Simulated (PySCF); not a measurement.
# C3H8BOP: core binding energies at several levels of theory, part 3 of 4

PySCF 2.14.0. Atoms count from 0. The steps go on from the part before.

## Step 7: X-ray photoelectron lines: HF, X2C

What the job is given:

```
{"job": {"kind": "xps", "xc": "HF"}, "charge": 0, "multiplicity": 1}
C     -1.560060    -0.675533     0.421355
C     -0.317998    -0.351992    -0.007004
B      0.731877    -1.464937    -0.274313
P      2.440855    -1.047741    -0.927225
O      0.124713     0.914069    -0.201091
C     -0.757905     1.972509     0.035174
H     -1.815113    -1.729598     0.529512
H     -2.334662     0.054192     0.669737
H      0.398256    -2.621766    -0.194547
H      2.781364     0.123560    -0.204223
H      3.260714    -1.995635    -0.260457
H     -0.217326     2.899519    -0.195111
H     -1.088214     2.000204     1.089584
H     -1.653639     1.907796    -0.609003
```

Method: delta-SCF UKS HF, pcX-2 on the ionised atom, pcseg-1 elsewhere, spin-free X2C.

The log of the run:

```text
ground state, core basis on atom 0 (C), 159 functions
  cycle   1  E = -559.18834736  |g| = 5.19e-01
  cycle   2  E = -559.26763516  |g| = 2.23e-01
  cycle   3  E = -559.27915681  |g| = 8.04e-02
  cycle   4  E = -559.28110902  |g| = 1.80e-02
  cycle   5  E = -559.28124293  |g| = 5.42e-03
  cycle   6  E = -559.28126442  |g| = 2.01e-03
  cycle   7  E = -559.28126798  |g| = 7.43e-04
  cycle   8  E = -559.28126848  |g| = 2.00e-04
  E(ground) = -559.28126848 Eh
hole in C 1s of atom 0
  cycle   1  E = -548.03678731  |g| = 1.49e+00
  cycle   2  E = -548.35619577  |g| = 8.86e-01
  cycle   3  E = -548.61701476  |g| = 1.32e-01
  cycle   4  E = -548.62554532  |g| = 5.14e-02
  cycle   5  E = -548.62713756  |g| = 2.27e-02
  cycle   6  E = -548.62824382  |g| = 1.32e-02
  cycle   7  E = -548.62868167  |g| = 8.55e-03
  cycle   8  E = -548.62898565  |g| = 5.87e-03
  cycle   9  E = -548.62917689  |g| = 2.64e-03
  cycle  10  E = -548.62921937  |g| = 1.08e-03
  cycle  11  E = -548.62922463  |g| = 4.92e-04
  E(ion) = -548.62922463 Eh   <S^2> = 0.8434   hole on atom = 1.000   binding energy = 289.857 eV
ground state, core basis on atom 1 (C), 159 functions
  cycle   1  E = -559.28551379  |g| = 3.07e-02
  cycle   2  E = -559.28563702  |g| = 6.94e-03
  cycle   3  E = -559.28564779  |g| = 3.88e-03
  cycle   4  E = -559.28565135  |g| = 4.77e-04
  E(ground) = -559.28565135 Eh
hole in C 1s of atom 1
  cycle   1  E = -547.99786294  |g| = 1.50e+00
  cycle   2  E = -548.26494200  |g| = 9.43e-01
  cycle   3  E = -548.55910363  |g| = 1.50e-01
  cycle   4  E = -548.56983957  |g| = 3.93e-02
  cycle   5  E = -548.57134264  |g| = 2.37e-02
  cycle   6  E = -548.57295625  |g| = 1.94e-02
  cycle   7  E = -548.57478537  |g| = 1.74e-02
  cycle   8  E = -548.57621604  |g| = 1.55e-02
  cycle   9  E = -548.57922574  |g| = 9.05e-03
  cycle  10  E = -548.57975429  |g| = 3.08e-03
  cycle  11  E = -548.57979603  |g| = 1.56e-03
  cycle  12  E = -548.57979890  |g| = 8.24e-04
  cycle  13  E = -548.57980163  |g| = 5.29e-04
  cycle  14  E = -548.57980238  |g| = 4.30e-04
  E(ion) = -548.57980238 Eh   <S^2> = 1.1168   hole on atom = 1.000   binding energy = 291.321 eV
ground state, core basis on atom 2 (B), 159 functions
  cycle   1  E = -559.27312289  |g| = 2.56e-02
  cycle   2  E = -559.27322655  |g| = 6.00e-03
  cycle   3  E = -559.27323627  |g| = 2.64e-03
  cycle   4  E = -559.27323815  |g| = 5.25e-04
  cycle   5  E = -559.27323830  |g| = 2.72e-04
  E(ground) = -559.27323830 Eh
hole in B 1s of atom 2
  cycle   1  E = -551.65897246  |g| = 1.15e+00
  cycle   2  E = -551.81991968  |g| = 7.29e-01
  cycle   3  E = -552.06879507  |g| = 1.74e-01
  cycle   4  E = -552.08568582  |g| = 3.16e-02
  cycle   5  E = -552.08691512  |g| = 1.74e-02
  cycle   6  E = -552.08781645  |g| = 1.26e-02
  cycle   7  E = -552.08863357  |g| = 1.08e-02
  cycle   8  E = -552.08921994  |g| = 1.08e-02
  cycle   9  E = -552.08950859  |g| = 1.09e-02
  cycle  10  E = -552.08872580  |g| = 1.05e-02
  cycle  11  E = -552.08783472  |g| = 9.62e-03
  cycle  12  E = -552.08819250  |g| = 8.63e-03
  cycle  13  E = -552.08854489  |g| = 8.17e-03
  cycle  14  E = -552.08927572  |g| = 7.88e-03
  cycle  15  E = -552.09031249  |g| = 6.96e-03
  cycle  16  E = -552.09096699  |g| = 5.07e-03
  cycle  17  E = -552.09145524  |g| = 4.44e-03
  cycle  18  E = -552.09121575  |g| = 5.79e-03
  cycle  19  E = -552.09146780  |g| = 1.27e-03
  cycle  20  E = -552.09147466  |g| = 9.21e-04
  cycle  21  E = -552.09146727  |g| = 1.35e-03
  cycle  22  E = -552.09147387  |g| = 7.41e-04
  cycle  23  E = -552.09147659  |g| = 3.84e-04
  E(ion) = -552.09147659 Eh   <S^2> = 1.1557   hole on atom = 1.000   binding energy = 195.426 eV
ground state, core basis on atom 3 (P), 170 functions
  cycle   1  E = -559.37555301  |g| = 8.36e-02
  cycle   2  E = -559.37571705  |g| = 7.00e-03
  cycle   3  E = -559.37572594  |g| = 1.85e-03
  cycle   4  E = -559.37572722  |g| = 6.70e-04
  cycle   5  E = -559.37572757  |g| = 2.65e-04
  E(ground) = -559.37572757 Eh
hole in P 1s of atom 3
  cycle   1  E = -479.23503858  |g| = 4.68e+00
  cycle   2  E = -480.23399301  |g| = 1.06e+00
  cycle   3  E = -480.34786564  |g| = 9.77e-02
  cycle   4  E = -480.35041961  |g| = 2.19e-02
  cycle   5  E = -480.35064276  |g| = 7.25e-03
  cycle   6  E = -480.35069427  |g| = 3.77e-03
  cycle   7  E = -480.35071491  |g| = 1.77e-03
  cycle   8  E = -480.35072308  |g| = 8.31e-04
  cycle   9  E = -480.35072489  |g| = 4.17e-04
  E(ion) = -480.35072489 Eh   <S^2> = 0.7544   hole on atom = 1.000   binding energy = 2150.380 eV
hole in P 2p of atom 3
  cycle   1  E = -554.01662237  |g| = 1.34e+00
  cycle   2  E = -554.34882239  |g| = 4.57e-01
  cycle   3  E = -554.38803151  |g| = 3.10e-02
  cycle   4  E = -554.38874047  |g| = 1.81e-02
  cycle   5  E = -554.38896510  |g| = 7.91e-03
  cycle   6  E = -554.38908738  |g| = 4.69e-03
  cycle   7  E = -554.38914037  |g| = 2.16e-03
  cycle   8  E = -554.38915402  |g| = 9.36e-04
  cycle   9  E = -554.38915613  |g| = 4.03e-04
  E(ion) = -554.38915613 Eh   <S^2> = 0.7636   hole on atom = 1.002   binding energy = 135.692 eV
  2p3/2 = 135.402 eV   2p1/2 = 136.253 eV
ground state, core basis on atom 4 (O), 159 functions
  cycle   1  E = -559.31348036  |g| = 3.80e-02
  cycle   2  E = -559.31363122  |g| = 7.27e-03
  cycle   3  E = -559.31364156  |g| = 4.42e-03
  cycle   4  E = -559.31364547  |g| = 6.51e-04
  cycle   5  E = -559.31364574  |g| = 2.75e-04
  E(ground) = -559.31364574 Eh
hole in O 1s of atom 4
  cycle   1  E = -538.71393344  |g| = 2.21e+00
  cycle   2  E = -539.21228567  |g| = 1.20e+00
  cycle   3  E = -539.53253667  |g| = 1.23e-01
  cycle   4  E = -539.53746642  |g| = 3.21e-02
  cycle   5  E = -539.53801137  |g| = 1.43e-02
  cycle   6  E = -539.53823541  |g| = 6.30e-03
  cycle   7  E = -539.53828628  |g| = 2.32e-03
  cycle   8  E = -539.53829640  |g| = 1.27e-03
  cycle   9  E = -539.53830230  |g| = 1.13e-03
  cycle  10  E = -539.53830769  |g| = 1.11e-03
  cycle  11  E = -539.53831353  |g| = 1.10e-03
  cycle  12  E = -539.53834117  |g| = 1.07e-03
  cycle  13  E = -539.53845192  |g| = 9.08e-04
  cycle  14  E = -539.53846790  |g| = 5.62e-04
  cycle  15  E = -539.53847733  |g| = 9.36e-04
  cycle  16  E = -539.53846630  |g| = 8.69e-04
  cycle  17  E = -539.53848331  |g| = 2.10e-04
  E(ion) = -539.53848331 Eh   <S^2> = 0.8099   hole on atom = 1.000   binding energy = 538.110 eV
ground state, core basis on atom 5 (C), 159 functions
  cycle   1  E = -559.28106043  |g| = 4.17e-02
  cycle   2  E = -559.28122103  |g| = 2.45e-02
  cycle   3  E = -559.28132516  |g| = 3.23e-03
  cycle   4  E = -559.28132758  |g| = 6.70e-04
  cycle   5  E = -559.28132773  |g| = 2.52e-04
  E(ground) = -559.28132773 Eh
hole in C 1s of atom 5
  cycle   1  E = -547.98971645  |g| = 1.48e+00
  cycle   2  E = -548.34589398  |g| = 7.55e-01
  cycle   3  E = -548.52597418  |g| = 1.21e-01
  cycle   4  E = -548.53165238  |g| = 3.87e-02
  cycle   5  E = -548.53254824  |g| = 1.89e-02
  cycle   6  E = -548.53312837  |g| = 1.14e-02
  cycle   7  E = -548.53348004  |g| = 4.83e-03
  cycle   8  E = -548.53354149  |g| = 1.86e-03
  cycle   9  E = -548.53354924  |g| = 8.61e-04
  cycle  10  E = -548.53355101  |g| = 4.54e-04
  E(ion) = -548.53355101 Eh   <S^2> = 0.7947   hole on atom = 1.000   binding energy = 292.462 eV
```

Run time: 53 s. Hardware: 1 thread of Arm Neoverse V1, shared host; peak memory 0.55 GiB.

The holes in one table. −ε is the ground-state orbital energy:

| hole | stands for | environment | ΔSCF (eV; 2p as the shell's mean) | −ε (eV) | ⟨S²⟩ |
| --- | --- | --- | --- | --- | --- |
| C1s on C0 | C0 | β carbon of an enol-ether or enamine type C=C | 289.86 | 306.0 | 0.843 |
| C1s on C1 | C1 | alkene carbon bearing oxygen | 291.32 (doubtful) | 307.2 | 1.117 |
| B1s on B2 | B2 | boron bonded to C, P, H | 195.43 (doubtful) | 207.2 | 1.156 |
| P1s on P3 | P3 | phosphorus bonded to B, 2 H | 2150.38 | 2180.7 | 0.754 |
| P2p on P3 | P3 | phosphorus bonded to B, 2 H | 135.69 | 145.8 | 0.764 |
| O1s on O4 | O4 | ether oxygen | 538.11 | 560.5 | 0.810 |
| C1s on C5 | C5 | methyl carbon bonded to O | 292.46 | 307.3 | 0.795 |

Doubtful: the ion did not converge, its hole moved, or its ⟨S²⟩ is well above 0.75. Rows just under that mark are hardly safer.

With the spin-orbit splitting: P3 2p3/2 135.40, 2p1/2 136.25 eV. The table gives each 2p level as the mean over the whole 2p shell (two parts 2p3/2, one part 2p1/2), which differs a little from the single hole in the log.

## Step 8: X-ray photoelectron lines: SCAN, X2C

Settings changed since step 7:

```diff
@@ -1,2 +1,2 @@
-{"job": {"kind": "xps", "xc": "HF"}, "charge": 0, "multiplicity": 1}
+{"job": {"kind": "xps", "basis": "pcX-1"}, "charge": 0, "multiplicity": 1}
 C     -1.560060    -0.675533     0.421355
```

Level: delta-SCF UKS SCAN, pcX-1 on the ionised atom, pcseg-1 elsewhere, spin-free X2C.

The log of the run:

```text
ground state, core basis on atom 0 (C), 138 functions
  cycle   1  E = -561.14932434  |g| = 4.83e-01
  cycle   2  E = -561.08326341  |g| = 7.49e-01
  cycle   3  E = -561.19734143  |g| = 1.96e-01
  cycle   4  E = -561.20518878  |g| = 6.60e-02
  cycle   5  E = -561.20621151  |g| = 2.71e-02
  cycle   6  E = -561.20644610  |g| = 6.10e-03
  cycle   7  E = -561.20645604  |g| = 2.12e-03
  cycle   8  E = -561.20645694  |g| = 6.59e-04
  cycle   9  E = -561.20645584  |g| = 1.47e-04
  E(ground) = -561.23839833 Eh
hole in C 1s of atom 0
  cycle   1  E = -549.96179808  |g| = 1.51e+00
  cycle   2  E = -548.47171576  |g| = 2.03e+00
  cycle   3  E = -550.32607568  |g| = 5.81e-01
  cycle   4  E = -550.36796669  |g| = 5.01e-01
  cycle   5  E = -550.53410436  |g| = 1.53e-01
  cycle   6  E = -550.55110034  |g| = 7.94e-02
  cycle   7  E = -550.55477781  |g| = 3.02e-02
  cycle   8  E = -550.55511551  |g| = 1.19e-02
  cycle   9  E = -550.55518556  |g| = 3.36e-03
  cycle  10  E = -550.55519480  |g| = 1.69e-03
  cycle  11  E = -550.55519771  |g| = 5.68e-04
  cycle  12  E = -550.55519892  |g| = 3.28e-04
  E(ion) = -550.58651240 Eh   <S^2> = 0.7808   hole on atom = 1.000   binding energy = 289.853 eV
ground state, core basis on atom 1 (C), 138 functions
  cycle   1  E = -561.20504755  |g| = 5.44e-02
  cycle   2  E = -561.20171555  |g| = 1.19e-01
  cycle   3  E = -561.20567957  |g| = 1.83e-02
  cycle   4  E = -561.20575580  |g| = 6.30e-03
  cycle   5  E = -561.20576203  |g| = 1.68e-03
  cycle   6  E = -561.20576336  |g| = 4.22e-04
  E(ground) = -561.23808939 Eh
hole in C 1s of atom 1
  cycle   1  E = -549.91537400  |g| = 1.51e+00
  cycle   2  E = -547.63511109  |g| = 2.36e+00
  cycle   3  E = -550.10607347  |g| = 7.17e-01
  cycle   4  E = -550.25588586  |g| = 6.08e-01
  cycle   5  E = -550.44564304  |g| = 2.93e-01
  cycle   6  E = -550.48482742  |g| = 1.21e-01
  cycle   7  E = -550.49093489  |g| = 2.87e-02
  cycle   8  E = -550.49140840  |g| = 1.75e-02
  cycle   9  E = -550.49175009  |g| = 9.38e-03
  cycle  10  E = -550.49200849  |g| = 7.54e-03
  cycle  11  E = -550.49219210  |g| = 4.69e-03
  cycle  12  E = -550.49223545  |g| = 1.50e-03
  cycle  13  E = -550.49224024  |g| = 7.15e-04
  cycle  14  E = -550.49224036  |g| = 3.79e-04
  E(ion) = -550.52296391 Eh   <S^2> = 0.8564   hole on atom = 1.000   binding energy = 291.573 eV
ground state, core basis on atom 2 (B), 138 functions
  cycle   1  E = -561.20375701  |g| = 3.58e-02
  cycle   2  E = -561.20296387  |g| = 6.06e-02
  cycle   3  E = -561.20394984  |g| = 1.42e-02
  cycle   4  E = -561.20399027  |g| = 9.32e-03
  cycle   5  E = -561.20400913  |g| = 1.33e-03
  cycle   6  E = -561.20401096  |g| = 3.09e-04
  E(ground) = -561.23708033 Eh
hole in B 1s of atom 2
  cycle   1  E = -553.59606168  |g| = 1.17e+00
  cycle   2  E = -551.83511891  |g| = 2.00e+00
  cycle   3  E = -553.84531393  |g| = 5.77e-01
  cycle   4  E = -553.89769093  |g| = 4.38e-01
  cycle   5  E = -553.96363385  |g| = 2.83e-01
  cycle   6  E = -554.03293674  |g| = 8.11e-02
  cycle   7  E = -554.03652688  |g| = 4.16e-02
  cycle   8  E = -554.03773858  |g| = 2.42e-02
  cycle   9  E = -554.03842317  |g| = 1.69e-02
  cycle  10  E = -554.03885196  |g| = 8.18e-03
  cycle  11  E = -554.03896355  |g| = 4.63e-03
  cycle  12  E = -554.03898412  |g| = 1.87e-03
  cycle  13  E = -554.03899175  |g| = 1.02e-03
  cycle  14  E = -554.03899331  |g| = 8.21e-04
  cycle  15  E = -554.03899491  |g| = 3.98e-04
  E(ion) = -554.07311545 Eh   <S^2> = 1.1030   hole on atom = 1.000   binding energy = 194.941 eV
ground state, core basis on atom 3 (P), 150 functions
  cycle   1  E = -561.32078667  |g| = 2.13e-01
  cycle   2  E = -561.32053199  |g| = 4.12e-02
  cycle   3  E = -561.31967473  |g| = 6.51e-02
  cycle   4  E = -561.32114708  |g| = 6.32e-03
  cycle   5  E = -561.32115711  |g| = 3.68e-03
  cycle   6  E = -561.32115836  |g| = 9.26e-04
  cycle   7  E = -561.32115871  |g| = 2.23e-04
  E(ground) = -561.32248367 Eh
hole in P 1s of atom 3
  cycle   1  E = -481.17531406  |g| = 4.71e+00
  cycle   2  E = -479.92178477  |g| = 2.41e+00
  cycle   3  E = -474.22814136  |g| = 2.77e+00
  cycle   4  E = -482.26076225  |g| = 3.66e-01
  cycle   5  E = -482.25781330  |g| = 3.67e-01
  cycle   6  E = -482.31594544  |g| = 1.30e-01
  cycle   7  E = -482.32216928  |g| = 5.41e-02
  cycle   8  E = -482.32363099  |g| = 2.62e-02
  cycle   9  E = -482.32403417  |g| = 4.17e-03
  cycle  10  E = -482.32404213  |g| = 1.72e-03
  cycle  11  E = -482.32404390  |g| = 3.51e-04
  E(ion) = -482.32750870 Eh   <S^2> = 0.7518   hole on atom = 1.000   binding energy = 2149.563 eV
hole in P 2p of atom 3
  cycle   1  E = -555.90872594  |g| = 1.38e+00
  cycle   2  E = -554.48494887  |g| = 1.59e+00
  cycle   3  E = -555.54522950  |g| = 1.03e+00
  cycle   4  E = -556.27126615  |g| = 2.03e-01
  cycle   5  E = -556.28176800  |g| = 1.71e-01
  cycle   6  E = -556.29709446  |g| = 5.59e-02
  cycle   7  E = -556.29686901  |g| = 5.17e-02
  cycle   8  E = -556.29843922  |g| = 1.38e-02
  cycle   9  E = -556.29855008  |g| = 2.88e-03
  cycle  10  E = -556.29855388  |g| = 1.22e-03
  cycle  11  E = -556.29855651  |g| = 5.02e-04
  cycle  12  E = -556.29855627  |g| = 4.21e-04
  E(ion) = -556.31208676 Eh   <S^2> = 0.7536   hole on atom = 1.002   binding energy = 136.340 eV
  2p3/2 = 136.110 eV   2p1/2 = 136.997 eV
ground state, core basis on atom 4 (O), 138 functions
  cycle   1  E = -561.20686285  |g| = 5.28e-02
  cycle   2  E = -561.20587776  |g| = 6.77e-02
  cycle   3  E = -561.20754119  |g| = 1.96e-02
  cycle   4  E = -561.20764740  |g| = 9.22e-03
  cycle   5  E = -561.20766376  |g| = 3.64e-03
  cycle   6  E = -561.20766947  |g| = 6.91e-04
  cycle   7  E = -561.20767004  |g| = 2.02e-04
  E(ground) = -561.23717191 Eh
hole in O 1s of atom 4
  cycle   1  E = -540.57784379  |g| = 2.22e+00
  cycle   2  E = -537.88334438  |g| = 2.81e+00
  cycle   3  E = -540.71063079  |g| = 1.05e+00
  cycle   4  E = -541.35518276  |g| = 3.14e-01
  cycle   5  E = -541.36612111  |g| = 2.44e-01
  cycle   6  E = -541.39314996  |g| = 1.05e-01
  cycle   7  E = -541.39936300  |g| = 1.00e-02
  cycle   8  E = -541.39938076  |g| = 8.51e-03
  cycle   9  E = -541.39943229  |g| = 2.96e-03
  cycle  10  E = -541.39944105  |g| = 1.54e-03
  cycle  11  E = -541.39944466  |g| = 1.03e-03
  cycle  12  E = -541.39944952  |g| = 8.58e-04
  cycle  13  E = -541.39945666  |g| = 4.93e-04
  E(ion) = -541.43012895 Eh   <S^2> = 0.7643   hole on atom = 1.000   binding energy = 538.977 eV
ground state, core basis on atom 5 (C), 138 functions
  cycle   1  E = -561.20529124  |g| = 3.26e-02
  cycle   2  E = -561.20503109  |g| = 4.48e-02
  cycle   3  E = -561.20546299  |g| = 1.12e-02
  cycle   4  E = -561.20547933  |g| = 7.49e-03
  cycle   5  E = -561.20548983  |g| = 1.70e-03
  cycle   6  E = -561.20549042  |g| = 2.77e-04
  E(ground) = -561.23695471 Eh
hole in C 1s of atom 5
  cycle   1  E = -549.90877568  |g| = 1.50e+00
  cycle   2  E = -547.25888030  |g| = 2.39e+00
  cycle   3  E = -549.94393571  |g| = 1.03e+00
  cycle   4  E = -550.33596832  |g| = 5.16e-01
  cycle   5  E = -550.42147585  |g| = 2.53e-01
  cycle   6  E = -550.44722107  |g| = 1.35e-01
  cycle   7  E = -550.45806157  |g| = 2.06e-02
  cycle   8  E = -550.45825690  |g| = 8.91e-03
  cycle   9  E = -550.45829880  |g| = 4.90e-03
  cycle  10  E = -550.45831692  |g| = 1.94e-03
  cycle  11  E = -550.45831987  |g| = 8.23e-04
  cycle  12  E = -550.45832053  |g| = 4.24e-04
  E(ion) = -550.48860221 Eh   <S^2> = 0.7713   hole on atom = 1.000   binding energy = 292.478 eV
```

Run time: 58 s. Hardware: 1 thread of Arm Neoverse V1, shared host; peak memory 0.48 GiB.

Binding energies by hole, beside the orbital energy of the ground state; the difference holds orbital relaxation and, for a density functional, its self-interaction error:

| hole | stands for | environment | ΔSCF (eV; 2p as the shell's mean) | −ε (eV) | ⟨S²⟩ |
| --- | --- | --- | --- | --- | --- |
| C1s on C0 | C0 | β carbon of an enol-ether or enamine type C=C | 289.85 | 273.6 | 0.781 |
| C1s on C1 | C1 | alkene carbon bearing oxygen | 291.57 (doubtful) | 274.9 | 0.856 |
| B1s on B2 | B2 | boron bonded to C, P, H | 194.94 (doubtful) | 180.1 | 1.103 |
| P1s on P3 | P3 | phosphorus bonded to B, 2 H | 2149.56 | 2092.4 | 0.752 |
| P2p on P3 | P3 | phosphorus bonded to B, 2 H | 136.41 | 125.5 | 0.754 |
| O1s on O4 | O4 | ether oxygen | 538.98 | 517.3 | 0.764 |
| C1s on C5 | C5 | methyl carbon bonded to O | 292.48 | 275.0 | 0.771 |

Doubtful: the ion did not converge, its hole moved, or its ⟨S²⟩ is well above 0.75.

With the spin-orbit splitting: P3 2p3/2 136.11, 2p1/2 137.00 eV. The table gives each 2p level as the mean over the whole 2p shell (two parts 2p3/2, one part 2p1/2), which differs a little from the single hole in the log.

(Continued in part 4 of 4.)
